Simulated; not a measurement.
**Hf: candidate structures**

Which of 2 starting structures gives the lowest energy for Hf? Each is relaxed alike.

Method: DFT PBE, scalar-relativistic, plane waves, PAW.

## 1. The structure to begin with

The structure is hexagonal, space group P6_3/mmc (No. 194). Conventional cell: a = 3.988 Å, b = 3.988 Å, c = 6.579 Å, α = 90.00°, β = 90.00°, γ = 120.00°. Hf (site symmetry 3m) has 4 Hf at 2.44 to 2.47 Å as nearest neighbours.

Coordinates:

```
CELL_PARAMETERS angstrom
3.98751 0.00000 0.00000
-1.99375 3.45328 0.00000
0.00000 0.00000 6.57939
ATOMIC_POSITIONS crystal
Hf 0.33333 0.66667 0.43750
Hf 0.66667 0.33333 0.93750
Hf 0.66667 0.33333 0.56250
Hf 0.33333 0.66667 0.06250
```

This is candidate A: lonsdaleite type (P6_3/mmc, No. 194).

## 2. A first look at the start (candidate A)

File input.yaml:

```yaml
crystal:
  lattice:
    - [3.9875098362, 0.0, 0.0]
    - [-1.9937549181, 3.453284816, 0.0]
    - [0.0, 0.0, 6.5793912297]
  atoms:
    - { symbol: Hf, position: [0.3333333333, 0.6666666667, 0.4375] }
    - { symbol: Hf, position: [0.6666666667, 0.3333333333, 0.9375] }
    - { symbol: Hf, position: [0.6666666667, 0.3333333333, 0.5625] }
    - { symbol: Hf, position: [0.3333333333, 0.6666666667, 0.0625] }
basis:
  ecutwfc: 420
kpoints:
  mp_grid: { grid: [6, 6, 4] }
hamiltonian:
  xc: pbe
scf:
  occupations: { method: gaussian, width: 0.1 }
  lower_state_search: "off"
output:
  forces: true
  stress: true
  eigenvalues: true
```

What it wrote, shortened:

```text
[...]
SCF converged after 8 iterations
Free energy (F): -62871.893769 eV
[...]
E sigma→0 (E₀):  -62871.870302 eV
Entropy (-TS):   -0.046934 eV (-11.733 meV/atom)
Fermi energy:    18.863314 eV
[...]
--- Forces (eV/Å), atoms counted from 1 ---
  atom   1  Hf    -0.00000000    -0.00000000     0.04273301
  atom   2  Hf    -0.00000000     0.00000000     0.04273301
  atom   3  Hf    -0.00000000     0.00000000    -0.04273301
  atom   4  Hf    -0.00000000    -0.00000000    -0.04273301
[...]
--- Stress (GPa, compression-positive) ---
       30.739815       0.000000       0.000000
       -0.000000      30.739815       0.000000
        0.000000       0.000000      26.734068
  P = ⅓ Tr σ = 29.4046 GPa (294.046 kbar)
--- Band table (eV; the first three rows and the last of 21) ---
[...]
```

Run time: 3.2 s. Hardware: 1 thread of an x86-64 CPU, shared host; peak memory 0.43 GiB.

Read-out: pressure 29.4 GPa, largest force 0.04 eV/Å, gap on this mesh none (metal). Stress or forces are large, so a loose relaxation on a coarse mesh comes first.

## 3. Rough relaxation on the coarse mesh (candidate A)

input.yaml, as its differences from that of step 2:

```diff
@@ -23 +23,6 @@
   eigenvalues: true
+relax:
+  adjacent_minimum: "off"
+  f_tol: 0.04
+  max_steps: 70
+  cell: { stress_tol: 0.4 }
```

What it wrote:

```text
Warning: RAYON_NUM_THREADS=1 ignored (pool sized by the plan → 1); use --threads N
Engine: dft, x86_64-unknown-linux-gnu
Pseudopotentials: kind: paw
Pseudopotential: Hf, paw, valence charge 26, recommended cutoff 420 eV (normal), Hf.paw
Functional definition: PBE
  parameter kappa = 0.804
  parameter beta = 0.06672455060314922
  exchange = pbe_x(kappa = kappa, mu = beta*pi^2/3)
  correlation = pbe_c(beta = beta)
Crystal: 4 atoms, lattice volume = 90.598 Å³
Basis set: ecut = 420 eV, 1761 PW (Γ), exchange–correlation on 54×54×90 points (8 copies of the dense FFT grid, shifted against one another)
Bands: 63, of which v1, the nominal top of the filled ones, is band 52 counted from 1 (51 counted from 0)
Symmetry: 24 space group operations
Space group: P63/mmc (ITA 194), of the structure as read, at distance tolerance 4.5e-5 Å
k-points: 21 of 144
Non-local potential: Hf, projectors of the file, l = 0: 3, l = 1: 2, l = 2: 2, l = 3: 3
PAW form: soft (Blöchl's): semilocal exchange-correlation on the pseudo side does not see the compensation charge
PAW one-centre angular grid: Hf, 590 points (default); XC on 64 Gauss nodes
Initial density: superposition of atomic densities (neutral atoms: chi_scale 0, normalization atom), corrected by the library's trained network
Initial wavefunctions: pseudopotential atomic-orbital guess
Functional: x = pbe(κ = 0.804, μ = 0.2195149727645171), c = pbe(β = 0.06672455060314922)
SCF iter   1: F=—  HF=-62871.958187 eV  |F-HF|=—  |Δ(HF+E_count)|=         —  Δρ=1.01e-2  dr2=1.08e-1  ethr=1.77e-3  ⟨swp⟩=5.3  Hψ=4080  notcnv=0  defer=3
preconditioner: auto → LDOS  [metal: Δε(μ)=0.031 eV  Ē_g=17.015 eV  σ=0.100 eV  W_gap=0.17  n_scr=34 (ndim 8)  ℏωp=38.2 eV  f_vac=0.028  D(μ)=9.24/eV (n_scr^D=134)  β→1.0]
SCF iter   2: F=—  HF=-62871.899244 eV  |F-HF|=—  |Δ(HF+E_count)|=   5.89e-2  Δρ=4.07e-3  dr2=1.20e-2  ethr=1.04e-4  ⟨swp⟩=2.1  Hψ=2783  notcnv=0  defer=49
SCF iter   3: F=—  HF=-62871.899555 eV  |F-HF|=—  |Δ(HF+E_count)|=   3.11e-4  Δρ=2.50e-3  dr2=6.16e-3  ethr=1.16e-5  ⟨swp⟩=2.6  Hψ=2556  notcnv=0  defer=49
SCF iter   4: F=—  HF=-62871.894586 eV  |F-HF|=—  |Δ(HF+E_count)|=   4.97e-3  Δρ=1.20e-3  dr2=1.52e-3  ethr=5.93e-6  ⟨swp⟩=2.0  Hψ=2307  notcnv=0  defer=49
SCF iter   5: F=—  HF=-62871.893854 eV  |F-HF|=—  |Δ(HF+E_count)|=   7.32e-4  Δρ=3.02e-4  dr2=1.08e-4  ethr=1.46e-6  ⟨swp⟩=2.0  Hψ=2343  notcnv=0  defer=49
SCF iter   6: F=—  HF=-62871.893819 eV  |F-HF|=—  |Δ(HF+E_count)|=   3.45e-5  Δρ=6.76e-5  dr2=4.79e-6  ethr=1.04e-7  ⟨swp⟩=2.2  Hψ=2387  notcnv=0  defer=49
SCF iter   7: F=—  HF=-62871.893769 eV  |F-HF|=—  |Δ(HF+E_count)|=   5.02e-5  Δρ=2.01e-5  dr2=2.65e-7  ethr=4.61e-9  ⟨swp⟩=2.3  Hψ=2332  notcnv=0  defer=49
SCF iter   8: F=-62871.893769 eV  HF=-62871.893769 eV  |F-HF|=5.09e-10  |Δ(HF+E_count)|=   1.28e-7  Δρ=4.39e-6  dr2=8.67e-9  ethr=9.62e-11  ⟨swp⟩=10.1  Hψ=6534  notcnv=0
SCF 1 converged in 8 iterations: F = -62871.893769 eV  dr2 = 8.67e-9
relax step   1: F+E_penalty+E_count = -62871.89376907 eV  Δ(F+E_penalty+E_count) = +0.000e0 eV  max|allowed force component| = 4.273e-2 eV/Å  Δτ_max = 0.0000 Å  P = +29.405 GPa  Ω = 90.598 Å³  (8 SCF iters, dr2 threshold 1.00e-7 eV, accepted)
Crystal: 4 atoms, lattice volume = 103.929 Å³
Basis set: ecut = 420 eV, 1985 PW (Γ), exchange–correlation on 54×54×90 points (8 copies of the dense FFT grid, shifted against one another)
Initial density: handed on by an earlier stage of this run
Initial wavefunctions: those handed on with the density
iter 1 solved again at ethr=7.58e-5 eV; its pass at ethr=3.10e-3 eV (dr2=7.88e-2 eV) is discarded
SCF iter   1: F=—  HF=-62873.746577 eV  |F-HF|=—  |Δ(HF+E_count)|=         —  Δρ=8.12e-3  dr2=7.97e-2  ethr=7.58e-5  ⟨swp⟩=1.5  Hψ=7126  notcnv=0
preconditioner: auto → LDOS  [metal: Δε(μ)=0.038 eV  Ē_g=16.915 eV  σ=0.100 eV  W_gap=0.21  n_scr=34 (ndim 8)  ℏωp=35.7 eV  f_vac=0.050  D(μ)=4.60/eV (n_scr^D=36)  β→1.0]
SCF iter   2: F=—  HF=-62873.723979 eV  |F-HF|=—  |Δ(HF+E_count)|=   2.26e-2  Δρ=3.71e-3  dr2=1.09e-2  ethr=7.58e-5  ⟨swp⟩=2.0  Hψ=2615  notcnv=0
SCF iter   3: F=—  HF=-62873.723790 eV  |F-HF|=—  |Δ(HF+E_count)|=   1.89e-4  Δρ=2.19e-3  dr2=3.49e-3  ethr=1.05e-5  ⟨swp⟩=3.1  Hψ=2776  notcnv=0
SCF iter   4: F=—  HF=-62873.718419 eV  |F-HF|=—  |Δ(HF+E_count)|=   5.37e-3  Δρ=7.93e-4  dr2=4.49e-4  ethr=3.36e-6  ⟨swp⟩=2.0  Hψ=2417  notcnv=0
SCF iter   5: F=—  HF=-62873.718014 eV  |F-HF|=—  |Δ(HF+E_count)|=   4.05e-4  Δρ=1.67e-4  dr2=2.42e-5  ethr=4.32e-7  ⟨swp⟩=2.0  Hψ=2460  notcnv=0
SCF iter   6: F=—  HF=-62873.717938 eV  |F-HF|=—  |Δ(HF+E_count)|=   7.62e-5  Δρ=3.10e-5  dr2=8.75e-7  ethr=2.32e-8  ⟨swp⟩=2.0  Hψ=2436  notcnv=0
SCF iter   7: F=-62873.717939 eV  HF=-62873.717939 eV  |F-HF|=5.99e-8  |Δ(HF+E_count)|=   9.60e-7  Δρ=7.32e-6  dr2=2.71e-8  ethr=3.85e-10  ⟨swp⟩=7.3  Hψ=6577  notcnv=0
SCF 2 converged in 7 iterations: F = -62873.717939 eV  dr2 = 2.71e-8
relax step   2: F+E_penalty+E_count = -62873.71793877 eV  Δ(F+E_penalty+E_count) = -1.824e0 eV  max|allowed force component| = 2.434e-1 eV/Å  Δτ_max = 0.0071 Å  P = +14.939 GPa  Ω = 103.929 Å³  energy of the carried Pulay correction = -6.331e-3 eV  (7 SCF iters, dr2 threshold 4.00e-7 eV, accepted)
Crystal: 4 atoms, lattice volume = 115.492 Å³
Basis set: ecut = 420 eV, 2297 PW (Γ), exchange–correlation on 54×54×90 points (8 copies of the dense FFT grid, shifted against one another)
iter 1 solved again at ethr=3.61e-5 eV; its pass at ethr=3.10e-3 eV (dr2=3.76e-2 eV) is discarded
SCF iter   1: F=—  HF=-62874.654329 eV  |F-HF|=—  |Δ(HF+E_count)|=         —  Δρ=5.63e-3  dr2=3.83e-2  ethr=3.61e-5  ⟨swp⟩=1.6  Hψ=7142  notcnv=0
preconditioner: auto → LDOS  [metal: Δε(μ)=0.052 eV  Ē_g=16.725 eV  σ=0.100 eV  W_gap=0.27  n_scr=34 (ndim 8)  ℏωp=33.9 eV  f_vac=0.063  D(μ)=7.68/eV (n_scr^D=96)  β→1.0]
SCF iter   2: F=—  HF=-62874.645532 eV  |F-HF|=—  |Δ(HF+E_count)|=   8.80e-3  Δρ=2.27e-3  dr2=6.59e-3  ethr=3.61e-5  ⟨swp⟩=2.0  Hψ=2416  notcnv=0
SCF iter   3: F=—  HF=-62874.645660 eV  |F-HF|=—  |Δ(HF+E_count)|=   1.28e-4  Δρ=1.54e-3  dr2=1.93e-3  ethr=6.33e-6  ⟨swp⟩=3.0  Hψ=3137  notcnv=0
SCF iter   4: F=—  HF=-62874.643500 eV  |F-HF|=—  |Δ(HF+E_count)|=   2.16e-3  Δρ=3.65e-4  dr2=1.59e-4  ethr=1.85e-6  ⟨swp⟩=3.4  Hψ=3090  notcnv=0
SCF iter   5: F=—  HF=-62874.643542 eV  |F-HF|=—  |Δ(HF+E_count)|=   4.16e-5  Δρ=8.00e-5  dr2=7.03e-6  ethr=1.53e-7  ⟨swp⟩=2.0  Hψ=2426  notcnv=0
SCF iter   6: F=—  HF=-62874.643545 eV  |F-HF|=—  |Δ(HF+E_count)|=   3.47e-6  Δρ=2.95e-5  dr2=1.10e-6  ethr=6.76e-9  ⟨swp⟩=2.0  Hψ=2359  notcnv=0
SCF iter   7: F=-62874.643546 eV  HF=-62874.643546 eV  |F-HF|=1.82e-7  |Δ(HF+E_count)|=   3.38e-7  Δρ=1.45e-5  dr2=3.58e-7  ethr=3.85e-10  ⟨swp⟩=7.2  Hψ=6480  notcnv=0
SCF 3 converged in 7 iterations: F = -62874.643546 eV  dr2 = 3.58e-7
relax step   3: F+E_penalty+E_count = -62874.64354551 eV  Δ(F+E_penalty+E_count) = -9.256e-1 eV  max|allowed force component| = 7.773e-1 eV/Å  Δτ_max = 0.0339 Å  P = +7.152 GPa  Ω = 115.492 Å³  energy of the carried Pulay correction = -1.117e-2 eV  (7 SCF iters, dr2 threshold 4.00e-7 eV, accepted)
[... from here on, the SCF cycles and remarks between the steps are left out ...]
relax step   4: F+E_penalty+E_count = -62875.50908915 eV  Δ(F+E_penalty+E_count) = -8.655e-1 eV  max|allowed force component| = 1.091e0 eV/Å  Δτ_max = 0.0785 Å  P = +1.482 GPa  Ω = 123.959 Å³  energy of the carried Pulay correction = -1.438e-2 eV  (7 SCF iters, dr2 threshold 4.00e-7 eV, accepted)
relax step   5: F+E_penalty+E_count = -62876.49684255 eV  Δ(F+E_penalty+E_count) = -9.878e-1 eV  max|allowed force component| = 1.084e0 eV/Å  Δτ_max = 0.1216 Å  P = -2.771 GPa  Ω = 128.459 Å³  energy of the carried Pulay correction = -1.599e-2 eV  (7 SCF iters, dr2 threshold 4.00e-7 eV, accepted)
relax step   6: F+E_penalty+E_count = -62877.50114497 eV  Δ(F+E_penalty+E_count) = -1.004e0 eV  max|allowed force component| = 7.250e-1 eV/Å  Δτ_max = 0.1092 Å  P = -5.700 GPa  Ω = 129.290 Å³  energy of the carried Pulay correction = -1.628e-2 eV  (7 SCF iters, dr2 threshold 4.00e-7 eV, accepted)
relax step   7: F+E_penalty+E_count = -62878.04189588 eV  Δ(F+E_penalty+E_count) = -5.408e-1 eV  max|allowed force component| = 2.905e-2 eV/Å  Δτ_max = 0.0627 Å  P = -4.736 GPa  Ω = 124.540 Å³  energy of the carried Pulay correction = -1.459e-2 eV  (6 SCF iters, dr2 threshold 4.00e-7 eV, accepted)
relax step   8: F+E_penalty+E_count = -62878.21184001 eV  Δ(F+E_penalty+E_count) = -1.699e-1 eV  max|allowed force component| = 4.551e-3 eV/Å  Δτ_max = 0.0015 Å  P = +1.121 GPa  Ω = 115.456 Å³  energy of the carried Pulay correction = -1.115e-2 eV  (7 SCF iters, dr2 threshold 4.00e-7 eV, accepted)
relax step   9: F+E_penalty+E_count = -62878.22969127 eV  Δ(F+E_penalty+E_count) = -1.785e-2 eV  max|allowed force component| = 4.335e-4 eV/Å  Δτ_max = 0.0002 Å  P = +0.302 GPa  Ω = 116.541 Å³  energy of the carried Pulay correction = -1.158e-2 eV  (6 SCF iters, dr2 threshold 4.00e-7 eV, accepted)
relax step  10: F+E_penalty+E_count = -62878.23055159 eV  Δ(F+E_penalty+E_count) = -8.603e-4 eV  max|allowed force component| = 3.458e-4 eV/Å  Δτ_max = 0.0000 Å  P = -0.008 GPa  Ω = 116.952 Å³  energy of the carried Pulay correction = -1.174e-2 eV  (5 SCF iters, dr2 threshold 4.00e-7 eV, accepted)
relax step  11: F+E_penalty+E_count = -62878.47274863 eV  Δ(F+E_penalty+E_count) = -2.422e-1 eV  max|allowed force component| = 3.445e-4 eV/Å  Δτ_max = 0.0000 Å  P = +3.020 GPa  Ω = 116.952 Å³  stress off target by 4.30e0 GPa  SCF on the basis re-selected at this cell (its energy is not comparable with the rows above)  (7 SCF iters)
relax step  12: F+E_penalty+E_count = -62878.55348724 eV  Δ(F+E_penalty+E_count) = -8.074e-2 eV  max|allowed force component| = 2.367e-4 eV/Å  Δτ_max = 0.0000 Å  P = +1.233 GPa  Ω = 121.158 Å³  energy of the carried Pulay correction = -9.049e-4 eV  (7 SCF iters, dr2 threshold 4.00e-7 eV, accepted)
relax step  13: F+E_penalty+E_count = -62878.56809079 eV  Δ(F+E_penalty+E_count) = -1.460e-2 eV  max|allowed force component| = 3.183e-3 eV/Å  Δτ_max = 0.0001 Å  P = +0.062 GPa  Ω = 124.129 Å³  energy of the carried Pulay correction = -1.589e-3 eV  (6 SCF iters, dr2 threshold 4.00e-7 eV, accepted)
iter 1 solved again at ethr=4.46e-8 eV; its pass at ethr=3.10e-3 eV (dr2=4.64e-5 eV) is discarded
SCF iter   1: F=—  HF=-62878.569332 eV  |F-HF|=—  |Δ(HF+E_count)|=         —  Δρ=7.65e-5  dr2=1.04e-6  ethr=4.46e-8  ⟨swp⟩=3.9  Hψ=7997  notcnv=0
preconditioner: auto → LDOS  [metal: Δε(μ)=0.064 eV  Ē_g=16.843 eV  σ=0.100 eV  W_gap=0.33  n_scr=28 (ndim 8)  ℏωp=32.7 eV  f_vac=0.138  D(μ)=6.35/eV (n_scr^D=58)  β→1.0]
SCF iter   2: F=—  HF=-62878.569374 eV  |F-HF|=—  |Δ(HF+E_count)|=   4.20e-5  Δρ=5.99e-5  dr2=2.96e-6  ethr=1.00e-9  ⟨swp⟩=3.2  Hψ=3057  notcnv=0
SCF iter   3: F=—  HF=-62878.569368 eV  |F-HF|=—  |Δ(HF+E_count)|=   6.92e-6  Δρ=9.84e-6  dr2=9.58e-8  ethr=1.00e-9  ⟨swp⟩=3.1  Hψ=2963  notcnv=0
SCF iter   4: F=-62878.569367 eV  HF=-62878.569367 eV  |F-HF|=4.58e-10  |Δ(HF+E_count)|=   5.57e-8  Δρ=1.05e-6  dr2=7.20e-10  ethr=2.46e-12  ⟨swp⟩=5.0  Hψ=6925  notcnv=0
SCF 14 converged in 4 iterations: F = -62878.569367 eV  dr2 = 7.20e-10
relax step  14: F+E_penalty+E_count = -62878.56936748 eV  Δ(F+E_penalty+E_count) = -1.277e-3 eV  max|allowed force component| = 3.183e-3 eV/Å  Δτ_max = 0.0000 Å  P = +0.050 GPa  Ω = 124.129 Å³  stress off target by 1.41e-1 GPa  SCF on the basis re-selected at this cell (its energy is not comparable with the rows above)  (4 SCF iters)
basis re-selected at this cell: Δ(F+E_penalty+E_count) = -1.277e-3 eV, ΔP = -0.012 GPa vs the last step (what re-selecting the basis moved, of the pressure what is left beyond the Pulay correction that the steps carried, after the strain that the cell walked since its last selection, with what the two solves' SCF thresholds leave and, on support functions, any second-order correction that the steps lacked; it is no measure of the basis error at this ecutwfc). This SCF's stress stands 1.41e-1 GPa from its target on what of the cell is left free (relax.cell.stress_tol is 4.00e-1 GPa) and its largest allowed force component is 3.18e-3 eV/Å (relax.f_tol is 4.00e-2 eV/Å): within both
SCF converged after 4 iterations
Free energy (F): -62878.569367 eV
Harris-Foulkes:  -62878.569367 eV  (|F-HF|=4.58e-10)
Internal energy: -62878.537621 eV  (E = F + TS)
E sigma→0 (E₀):  -62878.553494 eV
Entropy (-TS):   -0.031746 eV (-7.937 meV/atom)
Fermi energy:    13.012630 eV
--- Per-component energies (eV) ---
  E_band       = -551.762493
  E_kinetic    = 1703.438750
  E_local      = -26468.485469  (includes V_loc(G=0)·N_el)
  E_nonlocal   = -4976.646521
  E_hartree    = 12284.996157
  E_xc         = -1198.591845
  E_vxc        = -1062.021818  (∫ρ·V_xc dr)
  E_paw        = -27713.098602  (= ΣΔE_a)
  E_vpaw       = 5681.961263  (= ΣTr[D̂ρ^β])
  E_aug_tail   = -0.000005  (compensation charges beyond the density's cutoff)
  E_ewald      = -16510.150086
  E_smearing   = -0.031746  (= −TS)
  E_closure    = -0.000000  (closes the sum)
  Σ components = -62878.569367   (vs F -62878.569367, Δ=0.00e0)
--- Forces (eV/Å), atoms counted from 1 ---
  atom   1  Hf    -0.00000000    -0.00000000     0.00318312
  atom   2  Hf    -0.00000000     0.00000000     0.00318312
  atom   3  Hf     0.00000000     0.00000000    -0.00318312
  atom   4  Hf     0.00000000    -0.00000000    -0.00318312
  max |Σ_I F_I| component: 9.25e-18 eV/Å
--- Stress (GPa, compression-positive) ---
        0.140709       0.000000       0.000000
        0.000000       0.140709       0.000000
        0.000000       0.000000      -0.132046
  P = ⅓ Tr σ = 0.0498 GPa (0.498 kbar)
--- Band table (eV; the first three rows and the last of 21) ---
  k-point 0: bands = ["-48.8177", "-48.7326", "-48.7212", "-48.6387", "-18.0919", "-17.9124", "-17.8191", "-17.8191", "-17.6549", "-17.6549", "-17.2300", "-17.2300", "-17.0973", "-17.0973", "-16.8031", "-16.6907", "1.2021", "1.2075", "1.2122", "1.2171", "1.2295", "1.2442", "1.2442", "1.2631", "1.2631", "1.2642", "1.2751", "1.2751", "1.2795", "1.2795", "1.2913", "1.2913", "1.2923", "1.2936", "1.2945", "1.2965", "1.3048", "1.3048", "1.3283", "1.3283", "1.3503", "1.3531", "1.3531", "1.3816", "7.3949", "11.2833", "11.4940", "11.4940", "11.7305", "11.7947", "13.1624", "13.1624", "13.4175", "13.4175", "14.0430", "14.3205", "14.3205", "15.2001", "15.2001", "15.2382", "15.2382", "17.4769", "17.4769"]
  k-point 1: bands = ["-48.8037", "-48.7355", "-48.7189", "-48.6526", "-17.9162", "-17.7954", "-17.7954", "-17.7449", "-17.6793", "-17.6793", "-17.2108", "-17.2108", "-17.1170", "-17.1170", "-17.0064", "-16.8822", "1.2029", "1.2067", "1.2129", "1.2164", "1.2439", "1.2551", "1.2551", "1.2670", "1.2670", "1.2775", "1.2830", "1.2830", "1.2855", "1.2855", "1.2875", "1.2875", "1.2925", "1.2934", "1.2948", "1.2962", "1.3014", "1.3014", "1.3150", "1.3150", "1.3281", "1.3409", "1.3409", "1.3592", "7.8688", "10.4336", "11.8560", "11.8560", "12.2552", "12.7093", "13.3150", "13.3150", "13.3161", "13.3161", "14.1476", "14.1476", "14.3411", "15.1477", "15.1477", "15.6197", "15.6197", "16.1931", "16.1931"]
  k-point 2: bands = ["-48.7697", "-48.7697", "-48.6859", "-48.6859", "-17.7377", "-17.7377", "-17.7377", "-17.7377", "-17.4751", "-17.4751", "-17.3255", "-17.3255", "-17.1641", "-17.1641", "-17.1641", "-17.1641", "1.2049", "1.2049", "1.2146", "1.2146", "1.2749", "1.2749", "1.2749", "1.2749", "1.2822", "1.2822", "1.2861", "1.2861", "1.2861", "1.2861", "1.2916", "1.2916", "1.2916", "1.2916", "1.2930", "1.2930", "1.2955", "1.2955", "1.3130", "1.3130", "1.3130", "1.3130", "1.3140", "1.3140", "9.0340", "9.0340", "12.7205", "12.7205", "12.7205", "12.7205", "13.5724", "13.5724", "13.7119", "13.7119", "13.7119", "13.7119", "15.2358", "15.2358", "15.2358", "15.2358", "15.2501", "15.2501", "16.7779"]
  k-point 20: bands = ["-48.7280", "-48.7280", "-48.7279", "-48.7279", "-17.8059", "-17.8059", "-17.4599", "-17.4599", "-17.4598", "-17.4598", "-17.3966", "-17.3966", "-17.3958", "-17.3958", "-17.0906", "-17.0906", "1.2462", "1.2462", "1.2462", "1.2462", "1.2515", "1.2515", "1.2515", "1.2515", "1.2645", "1.2645", "1.2768", "1.2768", "1.2768", "1.2768", "1.2807", "1.2807", "1.3038", "1.3038", "1.3038", "1.3038", "1.3050", "1.3050", "1.3071", "1.3071", "1.3071", "1.3071", "1.3170", "1.3170", "11.1368", "11.1368", "11.1369", "11.1369", "11.7077", "11.7077", "12.4162", "12.4162", "14.0191", "14.0191", "14.0196", "14.0196", "15.3930", "15.3930", "15.3936", "15.3936", "16.8423", "16.8423", "16.8437"]
--- Relaxed structure (12 steps of the walk, 12 accepted, 2 SCFs on fresh bases) ---
  F+E_penalty+E_count = -62878.56936748 eV   max|allowed force component| = 3.183e-3 eV/Å   (the final SCF, on the basis selected at the relaxed cell)
  cell:  # Å, volume = 124.1290 Å³
    - [5.064796894604427, 0.0, 0.0]
    - [-2.5323984473022136, 4.38624277573597, 0.0]
    - [0.0, 0.0, 5.587512138951156]
  atoms:
    - { symbol: Hf, position: [0.3333333333333333, 0.6666666666666666, 0.4999795037945396] }
    - { symbol: Hf, position: [0.6666666666666666, 0.3333333333333333, 0.9999795037945395] }
    - { symbol: Hf, position: [0.6666666666666666, 0.3333333333333333, 0.5000204962054604] }
    - { symbol: Hf, position: [0.3333333333333333, 0.6666666666666666, 2.049620546039696e-5] }
```

Run time: 54 s. Hardware: 1 thread of an x86-64 CPU, shared host; peak memory 0.48 GiB.

Relaxation path:

| step | E - E(step 1) (eV/cell) | largest force component (eV/Å) | pressure (GPa) | volume (Å³) |
| --- | --- | --- | --- | --- |
| 1 | 0.0000 | 0.0427 | 29.40 | 90.60 |
| 2 | -1.8242 | 0.2434 | 14.94 | 103.93 |
| 3 | -2.7498 | 0.7773 | 7.15 | 115.49 |
| 4 | -3.6153 | 1.0914 | 1.48 | 123.96 |
| 5 | -4.6031 | 1.0838 | -2.77 | 128.46 |
| 6 | -5.6074 | 0.7250 | -5.70 | 129.29 |
| 7 | -6.1481 | 0.0291 | -4.74 | 124.54 |
| 8 | -6.3181 | 0.0046 | 1.12 | 115.46 |
| 9 | -6.3359 | 0.0004 | 0.30 | 116.54 |
| 10 | -6.3368 | 0.0003 | -0.01 | 116.95 |
| 11 | -6.5790 | 0.0003 | 3.02 | 116.95 |
| 12 | -6.6597 | 0.0002 | 1.23 | 121.16 |
| 13 | -6.6743 | 0.0032 | 0.06 | 124.13 |
| 14 | -6.6756 | 0.0032 | 0.05 | 124.13 |

Step 1 is the start. Steps 11, 14 each repeat the geometry before them on a plane-wave basis chosen anew, so the energy can jump there without any move.

|  | before | after | change |
| --- | --- | --- | --- |
| a (Å) | 3.988 | 5.065 | +27.0 % |
| b (Å) | 3.988 | 5.065 | +27.0 % |
| c (Å) | 6.579 | 5.588 | -15.1 % |
| volume (Å³/atom) | 22.65 | 31.03 | +37.0 % |
| shortest distance (Å) | 2.445 | 2.794 | +14.3 % |
| space group (0.01 Å) | P6_3/mmc | P6/mmm | changed |

[end of part 1 of 2]
